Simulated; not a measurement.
# SrReTe3: a trial structure relaxed

Where does this trial cell of SrReTe3 go when cell and atoms are let free?

Method: DFT PBE, scalar-relativistic, plane waves, PAW.

### 1 The starting structure

The structure is cubic, space group Pm-3m (No. 221). Conventional cell: a = 5.043 Å, b = 5.043 Å, c = 5.043 Å, α = 90.00°, β = 90.00°, γ = 90.00°. Around Sr (site symmetry m-3m) lie 12 Te at 3.57 Å. Re (site symmetry m-3m) has 6 Te at 2.52 Å as nearest neighbours. Te (site symmetry 4/mmm) has 2 Re at 2.52 Å and 4 Sr at 3.57 Å as nearest neighbours.

Coordinates:

```cif
data_structure
_symmetry_space_group_name_H-M 'P 1'
_symmetry_Int_Tables_number 1
_cell_length_a 5.0426
_cell_length_b 5.0426
_cell_length_c 5.0426
_cell_angle_alpha 90.000
_cell_angle_beta 90.000
_cell_angle_gamma 90.000
_cell_volume 128.22
loop_
_atom_site_label
_atom_site_type_symbol
_atom_site_fract_x
_atom_site_fract_y
_atom_site_fract_z
_atom_site_occupancy
Sr1 Sr 0.50000 0.50000 0.50000 1
Re1 Re 0.00000 0.00000 0.00000 1
Te1 Te 0.50000 0.00000 0.00000 1
Te2 Te 0.00000 0.50000 0.00000 1
Te3 Te 0.00000 0.00000 0.50000 1
```

A structure generator made this guess: species swapped into a database cell of KFeF3 (Pm-3m, No. 221), with Sr on the K sites, Re on the Fe sites and Te on the F sites. Lengths come from tabulated atomic sizes and are only a guess.

### 2 A first look at the guess

File input.yaml:

```yaml
crystal:
  lattice:
    - [5.04259465, 0.0, 0.0]
    - [0.0, 5.04259465, 0.0]
    - [0.0, 0.0, 5.04259465]
  atoms:
    - { symbol: Sr, position: [0.5, 0.5, 0.5] }
    - { symbol: Re, position: [0.0, 0.0, 0.0] }
    - { symbol: Te, position: [0.5, 0.0, 0.0] }
    - { symbol: Te, position: [0.0, 0.5, 0.0] }
    - { symbol: Te, position: [0.0, 0.0, 0.5] }
basis:
  ecutwfc: 420
kpoints:
  mp_grid: { grid: [4, 4, 4] }
hamiltonian:
  xc: pbe
scf:
  occupations: { method: gaussian, width: 0.1 }
  lower_state_search: "off"
output:
  forces: true
  stress: true
  eigenvalues: true
```

Command:

```bash
$ dft run input.yaml --threads 1 --pin off --max-ram 2048MiB --backend cpu --events-out ev --progress --plain --runs-dir out
```

Output, shortened:

```text
[...]
SCF converged after 8 iterations
Free energy (F): -35350.743035 eV
[...]
E sigma→0 (E₀):  -35350.726441 eV
Entropy (-TS):   -0.033188 eV (-6.638 meV/atom)
Fermi energy:    13.132998 eV
[...]
--- Forces (eV/Å), atoms counted from 1 ---
  atom   1  Sr    -0.00000000     0.00000000     0.00000000
  atom   2  Re    -0.00000000     0.00000000    -0.00000000
  atom   3  Te     0.00000000    -0.00000000     0.00000000
  atom   4  Te     0.00000000     0.00000000     0.00000000
  atom   5  Te     0.00000000     0.00000000    -0.00000000
[...]
--- Stress (GPa, compression-positive) ---
       17.488085      -0.000000       0.000000
       -0.000000      17.488085       0.000000
        0.000000       0.000000      17.488085
  P = ⅓ Tr σ = 17.4881 GPa (174.881 kbar)
--- Band table (eV; the first three rows and the last of 10) ---
[...]
```

Wall time 3 s (1 thread of Arm Neoverse V2, shared host); peak memory 0.39 GiB.

The probe gives pressure 17.5 GPa, largest force 0.00 eV/Å, gap on this mesh none (metal). A cheap, loose relaxation comes first.

### 3 A loose first relaxation

Changes to input.yaml since step 2:

```diff
@@ -24 +24,6 @@
   eigenvalues: true
+relax:
+  adjacent_minimum: "off"
+  f_tol: 0.04
+  max_steps: 70
+  cell: { stress_tol: 0.4 }
```

Command:

```bash
$ dft run input.yaml --threads 1 --pin off --max-ram 2048MiB --backend cpu --events-out ev --progress --plain --runs-dir out
```

Output:

```text
Warning: RAYON_NUM_THREADS=1 ignored (pool sized by the plan → 1); use --threads N
Engine: dft, aarch64-unknown-linux-gnu
Pseudopotentials: kind: paw
Pseudopotential: Sr, paw, valence charge 10, recommended cutoff 420 eV (normal), Sr.paw
Pseudopotential: Re, paw, valence charge 15, recommended cutoff 420 eV (normal), Re.paw
Pseudopotential: Te, paw, valence charge 16, recommended cutoff 420 eV (normal), Te.paw
Functional definition: PBE
  parameter kappa = 0.804
  parameter beta = 0.06672455060314922
  exchange = pbe_x(kappa = kappa, mu = beta*pi^2/3)
  correlation = pbe_c(beta = beta)
Crystal: 5 atoms, lattice volume = 128.222 Å³
Basis set: ecut = 420 eV, 2517 PW (Γ), exchange–correlation on 72×72×72 points (8 copies of the dense FFT grid, shifted against one another)
Bands: 44, of which v1, the nominal top of the filled ones, is band 37 counted from 1 (36 counted from 0)
Symmetry: 48 space group operations
Space group: Pm-3m (ITA 221), of the structure as read, at distance tolerance 5.0e-5 Å
k-points: 10 of 64
Non-local potential: Sr, projectors of the file, l = 0: 3, l = 1: 2, l = 2: 2
Non-local potential: Re, projectors of the file, l = 0: 3, l = 1: 2, l = 2: 2, l = 3: 1
Non-local potential: Te, projectors of the file, l = 0: 2, l = 1: 2, l = 2: 2, l = 3: 2
PAW form: soft (Blöchl's): semilocal exchange-correlation on the pseudo side does not see the compensation charge
PAW one-centre angular grid: Sr, 110 points (default); XC on 64 Gauss nodes
PAW one-centre angular grid: Re, 590 points (default); XC on 64 Gauss nodes
PAW one-centre angular grid: Te, 590 points (default); XC on 64 Gauss nodes
Initial density: superposition of atomic densities (neutral atoms: chi_scale 0, normalization atom), corrected by the library's trained network
Initial wavefunctions: pseudopotential atomic-orbital guess
Functional: x = pbe(κ = 0.804, μ = 0.2195149727645171), c = pbe(β = 0.06672455060314922)
SCF iter   1: F=—  HF=-35350.743696 eV  |F-HF|=—  |Δ(HF+E_count)|=         —  Δρ=4.14e-3  dr2=3.41e-2  ethr=1.77e-3  ⟨swp⟩=9.5  Hψ=1977  notcnv=0
preconditioner: auto → Kerker (q_TF=auto, 2.484 Å⁻¹)  [metal: Δε(μ)=0.049 eV  Ē_g=10.017 eV  σ=0.100 eV  W_gap=0.27  n_scr=26 (ndim 8)  ℏωp=18.8 eV  f_vac=0.000  D(μ)=6.27/eV (n_scr^D=56)]
SCF iter   2: F=—  HF=-35350.744645 eV  |F-HF|=—  |Δ(HF+E_count)|=   9.49e-4  Δρ=2.47e-3  dr2=1.24e-2  ethr=4.67e-5  ⟨swp⟩=2.0  Hψ=576  notcnv=0
SCF iter   3: F=—  HF=-35350.743043 eV  |F-HF|=—  |Δ(HF+E_count)|=   1.60e-3  Δρ=3.72e-4  dr2=2.53e-4  ethr=1.70e-5  ⟨swp⟩=2.0  Hψ=505  notcnv=0
SCF iter   4: F=—  HF=-35350.743058 eV  |F-HF|=—  |Δ(HF+E_count)|=   1.48e-5  Δρ=1.37e-4  dr2=2.95e-5  ethr=3.47e-7  ⟨swp⟩=2.0  Hψ=596  notcnv=0
SCF iter   5: F=—  HF=-35350.743035 eV  |F-HF|=—  |Δ(HF+E_count)|=   2.27e-5  Δρ=3.87e-5  dr2=5.38e-6  ethr=4.04e-8  ⟨swp⟩=2.3  Hψ=626  notcnv=0
SCF iter   6: F=—  HF=-35350.743035 eV  |F-HF|=—  |Δ(HF+E_count)|=   3.70e-7  Δρ=1.91e-5  dr2=1.50e-6  ethr=7.36e-9  ⟨swp⟩=2.7  Hψ=732  notcnv=0
SCF iter   7: F=—  HF=-35350.743035 eV  |F-HF|=—  |Δ(HF+E_count)|=   3.25e-7  Δρ=6.80e-6  dr2=2.15e-7  ethr=2.06e-9  ⟨swp⟩=2.0  Hψ=515  notcnv=0
SCF iter   8: F=-35350.743035 eV  HF=-35350.743035 eV  |F-HF|=2.60e-9  |Δ(HF+E_count)|=   5.26e-8  Δρ=1.24e-6  dr2=4.79e-9  ethr=1.37e-10  ⟨swp⟩=10.0  Hψ=1855  notcnv=0
SCF 1 converged in 8 iterations: F = -35350.743035 eV  dr2 = 4.79e-9
relax step   1: F+E_penalty+E_count = -35350.74303470 eV  Δ(F+E_penalty+E_count) = +0.000e0 eV  max|allowed force component| = 8.309e-30 eV/Å  Δτ_max = 0.0000 Å  P = +17.488 GPa  Ω = 128.222 Å³  (8 SCF iters, dr2 threshold 1.00e-7 eV, accepted)
Crystal: 5 atoms, lattice volume = 147.903 Å³
Basis set: ecut = 420 eV, 2945 PW (Γ), exchange–correlation on 72×72×72 points (8 copies of the dense FFT grid, shifted against one another)
Initial density: handed on by an earlier stage of this run
Initial wavefunctions: those handed on with the density
iter 1 solved again at ethr=1.28e-3 eV; its pass at ethr=3.10e-3 eV (dr2=9.34e-1 eV) is discarded
SCF iter   1: F=—  HF=-35352.027478 eV  |F-HF|=—  |Δ(HF+E_count)|=         —  Δρ=1.52e-2  dr2=9.33e-1  ethr=1.28e-3  ⟨swp⟩=1.0  Hψ=2400  notcnv=0
preconditioner: auto → Kerker (q_TF=auto, 2.425 Å⁻¹)  [metal: Δε(μ)=0.048 eV  Ē_g=7.153 eV  σ=0.100 eV  W_gap=0.26  n_scr=32 (ndim 8)  ℏωp=15.9 eV  f_vac=0.000  D(μ)=9.22/eV (n_scr^D=80)]
SCF iter   2: F=—  HF=-35351.955864 eV  |F-HF|=—  |Δ(HF+E_count)|=   7.16e-2  Δρ=8.71e-3  dr2=3.04e-1  ethr=1.28e-3  ⟨swp⟩=1.0  Hψ=440  notcnv=0
SCF iter   3: F=—  HF=-35351.911829 eV  |F-HF|=—  |Δ(HF+E_count)|=   4.40e-2  Δρ=1.54e-3  dr2=9.90e-3  ethr=4.17e-4  ⟨swp⟩=2.9  Hψ=573  notcnv=0
SCF iter   4: F=—  HF=-35351.910310 eV  |F-HF|=—  |Δ(HF+E_count)|=   1.52e-3  Δρ=6.37e-4  dr2=1.63e-3  ethr=1.36e-5  ⟨swp⟩=2.0  Hψ=622  notcnv=0
SCF iter   5: F=—  HF=-35351.910151 eV  |F-HF|=—  |Δ(HF+E_count)|=   1.59e-4  Δρ=2.29e-4  dr2=2.24e-4  ethr=2.24e-6  ⟨swp⟩=1.1  Hψ=437  notcnv=0
SCF iter   6: F=—  HF=-35351.910080 eV  |F-HF|=—  |Δ(HF+E_count)|=   7.15e-5  Δρ=5.70e-5  dr2=8.33e-6  ethr=3.07e-7  ⟨swp⟩=1.8  Hψ=480  notcnv=0
SCF iter   7: F=-35351.910080 eV  HF=-35351.910080 eV  |F-HF|=1.49e-8  |Δ(HF+E_count)|=   8.05e-7  Δρ=8.76e-6  dr2=1.48e-7  ethr=6.85e-10  ⟨swp⟩=7.3  Hψ=2137  notcnv=0
SCF 2 converged in 7 iterations: F = -35351.910080 eV  dr2 = 1.48e-7
relax step   2: F+E_penalty+E_count = -35351.91008049 eV  Δ(F+E_penalty+E_count) = -1.167e0 eV  max|allowed force component| = 3.508e-29 eV/Å  Δτ_max = 0.0000 Å  P = +3.257 GPa  Ω = 147.903 Å³  energy of the carried Pulay correction = -4.214e-3 eV  (7 SCF iters, dr2 threshold 5.00e-7 eV, accepted)
Crystal: 5 atoms, lattice volume = 153.281 Å³
iter 1 solved again at ethr=5.19e-5 eV; its pass at ethr=3.10e-3 eV (dr2=3.79e-2 eV) is discarded
SCF iter   1: F=—  HF=-35351.982243 eV  |F-HF|=—  |Δ(HF+E_count)|=         —  Δρ=3.00e-3  dr2=3.77e-2  ethr=5.19e-5  ⟨swp⟩=1.0  Hψ=2154  notcnv=0
preconditioner: auto → Kerker (q_TF=auto, 2.411 Å⁻¹)  [metal: Δε(μ)=0.058 eV  Ē_g=6.884 eV  σ=0.100 eV  W_gap=0.30  n_scr=32 (ndim 8)  ℏωp=15.6 eV  f_vac=0.000  D(μ)=8.08/eV (n_scr^D=80)]
SCF iter   2: F=—  HF=-35351.978726 eV  |F-HF|=—  |Δ(HF+E_count)|=   3.52e-3  Δρ=1.76e-3  dr2=1.31e-2  ethr=5.16e-5  ⟨swp⟩=1.0  Hψ=440  notcnv=0
SCF iter   3: F=—  HF=-35351.976455 eV  |F-HF|=—  |Δ(HF+E_count)|=   2.27e-3  Δρ=2.58e-4  dr2=3.34e-4  ethr=1.80e-5  ⟨swp⟩=2.0  Hψ=480  notcnv=0
SCF iter   4: F=—  HF=-35351.976371 eV  |F-HF|=—  |Δ(HF+E_count)|=   8.38e-5  Δρ=1.06e-4  dr2=4.72e-5  ethr=4.57e-7  ⟨swp⟩=2.0  Hψ=605  notcnv=0
SCF iter   5: F=—  HF=-35351.976362 eV  |F-HF|=—  |Δ(HF+E_count)|=   8.23e-6  Δρ=2.75e-5  dr2=2.25e-6  ethr=6.47e-8  ⟨swp⟩=3.0  Hψ=818  notcnv=0
SCF iter   6: F=-35351.976362 eV  HF=-35351.976362 eV  |F-HF|=2.15e-8  |Δ(HF+E_count)|=   8.60e-8  Δρ=7.56e-6  dr2=1.09e-7  ethr=6.85e-10  ⟨swp⟩=8.5  Hψ=1875  notcnv=0
SCF 3 converged in 6 iterations: F = -35351.976362 eV  dr2 = 1.09e-7
relax step   3: F+E_penalty+E_count = -35351.97636241 eV  Δ(F+E_penalty+E_count) = -6.628e-2 eV  max|allowed force component| = 5.575e-30 eV/Å  Δτ_max = 0.0000 Å  P = +0.834 GPa  Ω = 153.281 Å³  energy of the carried Pulay correction = -5.264e-3 eV  (6 SCF iters, dr2 threshold 5.00e-7 eV, accepted)
Crystal: 5 atoms, lattice volume = 155.222 Å³
Basis set: ecut = 420 eV, 2969 PW (Γ), exchange–correlation on 72×72×72 points (8 copies of the dense FFT grid, shifted against one another)
iter 1 solved again at ethr=5.90e-6 eV; its pass at ethr=3.10e-3 eV (dr2=4.31e-3 eV) is discarded
SCF iter   1: F=—  HF=-35351.982120 eV  |F-HF|=—  |Δ(HF+E_count)|=         —  Δρ=9.99e-4  dr2=4.17e-3  ethr=5.90e-6  ⟨swp⟩=1.2  Hψ=2015  notcnv=0
preconditioner: auto → Kerker (q_TF=auto, 2.406 Å⁻¹)  [metal: Δε(μ)=0.031 eV  Ē_g=6.801 eV  σ=0.100 eV  W_gap=0.17  n_scr=32 (ndim 8)  ℏωp=15.5 eV  f_vac=0.000  D(μ)=8.07/eV (n_scr^D=80)]
SCF iter   2: F=—  HF=-35351.981718 eV  |F-HF|=—  |Δ(HF+E_count)|=   4.03e-4  Δρ=5.84e-4  dr2=1.44e-3  ethr=5.71e-6  ⟨swp⟩=1.0  Hψ=440  notcnv=0
SCF iter   3: F=—  HF=-35351.981461 eV  |F-HF|=—  |Δ(HF+E_count)|=   2.57e-4  Δρ=9.33e-5  dr2=4.65e-5  ethr=1.97e-6  ⟨swp⟩=2.0  Hψ=495  notcnv=0
SCF iter   4: F=—  HF=-35351.981413 eV  |F-HF|=—  |Δ(HF+E_count)|=   4.78e-5  Δρ=3.27e-5  dr2=3.86e-6  ethr=6.37e-8  ⟨swp⟩=2.0  Hψ=607  notcnv=0
iter 5 did not close the SCF: its close was put off for the readings that it lacked (scf_convergence_deferred on its scf_iter line)
SCF iter   5: F=-35351.981412 eV  HF=-35351.981412 eV  |F-HF|=7.66e-8  |Δ(HF+E_count)|=   9.10e-7  Δρ=9.60e-6  dr2=2.68e-7  ethr=5.28e-9  ⟨swp⟩=3.0  Hψ=869  notcnv=0
SCF iter   6: F=-35351.981412 eV  HF=-35351.981412 eV  |F-HF|=7.23e-9  |Δ(HF+E_count)|=   2.14e-8  Δρ=3.19e-6  dr2=2.64e-8  ethr=3.68e-10  ⟨swp⟩=5.1  Hψ=1786  notcnv=0
SCF 4 converged in 6 iterations: F = -35351.981412 eV  dr2 = 2.64e-8
relax step   4: F+E_penalty+E_count = -35351.98141185 eV  Δ(F+E_penalty+E_count) = -5.049e-3 eV  max|allowed force component| = 3.913e-29 eV/Å  Δτ_max = 0.0000 Å  P = +0.070 GPa  Ω = 155.222 Å³  energy of the carried Pulay correction = -5.634e-3 eV  (6 SCF iters, dr2 threshold 5.00e-7 eV, accepted)
Initial wavefunctions: pseudopotential atomic-orbital guess (no wavefunctions were taken with the density)
iter 1 solved again at ethr=8.17e-7 eV; its pass at ethr=3.10e-3 eV (dr2=5.96e-4 eV) is discarded
SCF iter   1: F=—  HF=-35351.985182 eV  |F-HF|=—  |Δ(HF+E_count)|=         —  Δρ=4.05e-4  dr2=1.06e-5  ethr=8.17e-7  ⟨swp⟩=3.9  Hψ=3059  notcnv=0
preconditioner: auto → Kerker (q_TF=auto, 2.406 Å⁻¹)  [metal: Δε(μ)=0.040 eV  Ē_g=6.789 eV  σ=0.100 eV  W_gap=0.22  n_scr=32 (ndim 8)  ℏωp=15.5 eV  f_vac=0.000  D(μ)=7.95/eV (n_scr^D=80)]
SCF iter   2: F=—  HF=-35351.986685 eV  |F-HF|=—  |Δ(HF+E_count)|=   1.50e-3  Δρ=2.07e-4  dr2=2.72e-6  ethr=1.46e-8  ⟨swp⟩=2.0  Hψ=806  notcnv=0
SCF iter   3: F=—  HF=-35351.987229 eV  |F-HF|=—  |Δ(HF+E_count)|=   5.44e-4  Δρ=2.27e-5  dr2=6.27e-8  ethr=3.73e-9  ⟨swp⟩=2.0  Hψ=807  notcnv=0
SCF iter   4: F=—  HF=-35351.987234 eV  |F-HF|=—  |Δ(HF+E_count)|=   5.35e-6  Δρ=2.28e-6  dr2=4.61e-9  ethr=8.60e-11  ⟨swp⟩=2.0  Hψ=817  notcnv=0
iter 5 did not close the SCF: its close was put off for the readings that it lacked (scf_convergence_deferred on its scf_iter line)
SCF iter   5: F=-35351.987234 eV  HF=-35351.987234 eV  |F-HF|=1.38e-10  |Δ(HF+E_count)|=   1.83e-8  Δρ=4.22e-7  dr2=4.93e-10  ethr=6.31e-12  ⟨swp⟩=2.5  Hψ=666  notcnv=0
SCF iter   6: F=-35351.987234 eV  HF=-35351.987234 eV  |F-HF|=7.28e-12  |Δ(HF+E_count)|=  2.47e-10  Δρ=1.32e-7  dr2=5.25e-11  ethr=1.00e-12  ⟨swp⟩=4.7  Hψ=1649  notcnv=0
SCF 5 converged in 6 iterations: F = -35351.987234 eV  dr2 = 5.25e-11
relax step   5: F+E_penalty+E_count = -35351.98723406 eV  Δ(F+E_penalty+E_count) = -5.822e-3 eV  max|allowed force component| = 6.290e-29 eV/Å  Δτ_max = 0.0000 Å  P = +0.094 GPa  Ω = 155.222 Å³  stress off target by 9.36e-2 GPa  SCF on the basis re-selected at this cell (its energy is not comparable with the rows above)  (6 SCF iters)
basis re-selected at this cell: Δ(F+E_penalty+E_count) = -5.822e-3 eV, ΔP = +0.024 GPa vs the last step (what re-selecting the basis moved, of the pressure what is left beyond the Pulay correction that the steps carried, after the strain that the cell walked since its last selection, with what the two solves' SCF thresholds leave and, on support functions, any second-order correction that the steps lacked; it is no measure of the basis error at this ecutwfc). This SCF's stress stands 9.36e-2 GPa from its target on what of the cell is left free (relax.cell.stress_tol is 4.00e-1 GPa) and its largest allowed force component is 6.29e-29 eV/Å (relax.f_tol is 4.00e-2 eV/Å): within both
SCF converged after 6 iterations
Free energy (F): -35351.987234 eV
Harris-Foulkes:  -35351.987234 eV  (|F-HF|=7.28e-12)
Internal energy: -35351.947485 eV  (E = F + TS)
E sigma→0 (E₀):  -35351.967359 eV
Entropy (-TS):   -0.039749 eV (-7.950 meV/atom)
Fermi energy:    10.059706 eV
--- Per-component energies (eV) ---
  E_band       = -1092.097297
  E_kinetic    = 1325.338354
  E_local      = -6562.728802  (includes V_loc(G=0)·N_el)
  E_nonlocal   = -675.991094
  E_hartree    = 3461.491592
  E_xc         = -947.108412
  E_vxc        = -774.916140  (∫ρ·V_xc dr)
  E_paw        = -25343.111450  (= ΣΔE_a)
  E_vpaw       = -1326.782498  (= ΣTr[D̂ρ^β])
  E_aug_tail   = -0.000666  (compensation charges beyond the density's cutoff)
  E_ewald      = -6609.837007
  E_smearing   = -0.039749  (= −TS)
  E_closure    = 0.000000  (closes the sum)
  Σ components = -35351.987234   (vs F -35351.987234, Δ=0.00e0)
--- Forces (eV/Å), atoms counted from 1 ---
  atom   1  Sr     0.00000000    -0.00000000    -0.00000000
  atom   2  Re     0.00000000     0.00000000     0.00000000
  atom   3  Te    -0.00000000     0.00000000    -0.00000000
  atom   4  Te     0.00000000     0.00000000     0.00000000
  atom   5  Te     0.00000000     0.00000000     0.00000000
  max |Σ_I F_I| component: 8.52e-29 eV/Å
--- Stress (GPa, compression-positive) ---
        0.093616       0.000000       0.000000
        0.000000       0.093616       0.000000
        0.000000       0.000000       0.093616
  P = ⅓ Tr σ = 0.0936 GPa (0.936 kbar)
--- Band table (eV; the first three rows and the last of 10) ---
  k-point 0: bands = ["-69.9519", "-31.9111", "-31.9111", "-31.9111", "-26.8105", "-26.8065", "-26.8065", "-26.7685", "-26.7685", "-26.7685", "-26.7554", "-26.7554", "-26.7554", "-26.7385", "-26.7385", "-26.7385", "-26.7357", "-26.7357", "-26.7298", "-26.4952", "-8.4390", "-8.4390", "-8.4390", "-2.5767", "-0.8049", "-0.8049", "5.7854", "5.7854", "5.7854", "8.3027", "8.3027", "8.3027", "8.6804", "8.6804", "8.6804", "9.6746", "9.6746", "9.6746", "9.8453", "9.8453", "10.1135", "12.0274", "12.0274", "12.9036"]
  k-point 1: bands = ["-69.9519", "-31.9168", "-31.9113", "-31.9113", "-26.8092", "-26.8065", "-26.7982", "-26.7684", "-26.7664", "-26.7664", "-26.7571", "-26.7571", "-26.7554", "-26.7385", "-26.7385", "-26.7385", "-26.7357", "-26.7349", "-26.7305", "-26.4952", "-8.4464", "-8.4382", "-8.4382", "-2.3571", "-0.9143", "-0.7870", "5.2613", "5.9153", "5.9153", "7.3239", "7.3239", "7.8990", "8.1418", "8.3281", "9.1949", "9.1949", "9.9386", "10.1059", "10.1059", "10.3710", "11.5528", "12.5452", "12.8085", "13.0101"]
  k-point 2: bands = ["-69.9519", "-31.9224", "-31.9115", "-31.9115", "-26.8089", "-26.8065", "-26.7889", "-26.7684", "-26.7620", "-26.7620", "-26.7611", "-26.7611", "-26.7554", "-26.7385", "-26.7385", "-26.7385", "-26.7357", "-26.7337", "-26.7317", "-26.4952", "-8.4537", "-8.4374", "-8.4374", "-2.0528", "-1.1132", "-0.7689", "4.8699", "6.1952", "6.1952", "6.6587", "6.6587", "7.0620", "7.7646", "8.3542", "9.2039", "9.2039", "9.9716", "10.4976", "10.5838", "10.5838", "12.7141", "12.9593", "13.7084", "14.0538"]
  k-point 9: bands = ["-69.9519", "-31.9230", "-31.9230", "-31.9230", "-26.7888", "-26.7888", "-26.7888", "-26.7615", "-26.7615", "-26.7615", "-26.7613", "-26.7613", "-26.7613", "-26.7418", "-26.7375", "-26.7375", "-26.7330", "-26.7330", "-26.7330", "-26.4937", "-8.4467", "-8.4467", "-8.4467", "-0.9826", "-0.9826", "-0.9826", "3.0426", "5.3101", "5.3101", "5.3101", "5.5818", "5.5818", "10.2427", "10.2427", "10.2427", "10.3587", "10.3587", "10.3587", "10.9175", "13.0474", "13.0474", "13.0474", "13.6802", "13.6802"]
--- Relaxed structure (4 steps of the walk, 4 accepted, 1 SCFs on fresh bases) ---
  F+E_penalty+E_count = -35351.98723406 eV   max|allowed force component| = 6.290e-29 eV/Å   (the final SCF, on the basis selected at the relaxed cell)
  cell:  # Å, volume = 155.2224 Å³
    - [5.37425361709988, 1.5567933717130154e-33, -5.135813185032629e-34]
    - [-4.975319023000357e-34, 5.37425361709988, 0.0]
    - [0.0, 0.0, 5.37425361709988]
  atoms:
    - { symbol: Sr, position: [0.49999999999999994, 0.49999999999999994, 0.49999999999999994] }
    - { symbol: Re, position: [3.119114061478681e-35, -1.5913847252283286e-36, -5.569846538341052e-37] }
    - { symbol: Te, position: [0.49999999999999994, 4.5752310851009495e-36, -2.944061741701989e-36] }
    - { symbol: Te, position: [1.8460062812861261e-35, 0.49999999999999994, -2.5462155603877888e-36] }
    - { symbol: Te, position: [1.3685908637162736e-35, -1.98923090670656e-37, 0.49999999999999994] }
```

It took 16 s on 1 thread of Arm Neoverse V2, shared host; peak memory 0.41 GiB.

Step by step:

```csv
step,energy from step 1 (eV/cell),largest force component (eV/Å),pressure (GPa),volume (Å³)
1,0.0000,0.0000,17.49,128.22
2,-1.1670,0.0000,3.26,147.90
3,-1.2333,0.0000,0.83,153.28
4,-1.2384,0.0000,0.07,155.22
5,-1.2442,0.0000,0.09,155.22
```

Step 1 is the start. Step 5 repeats the geometry before it on a plane-wave basis chosen anew for that cell, so its energy need not be comparable with the rows above.

|  | before | after | change |
| --- | --- | --- | --- |
| a (Å) | 5.043 | 5.374 | +6.6 % |
| b (Å) | 5.043 | 5.374 | +6.6 % |
| c (Å) | 5.043 | 5.374 | +6.6 % |
| volume (Å³/atom) | 25.64 | 31.04 | +21.1 % |
| shortest distance (Å) | 2.521 | 2.687 | +6.6 % |
| space group (0.01 Å) | Pm-3m | Pm-3m | same |

Forces and stress were held to the start's 48 operations: a distortion of lower symmetry was not tested.

(Part 1 of 2 ends here.)
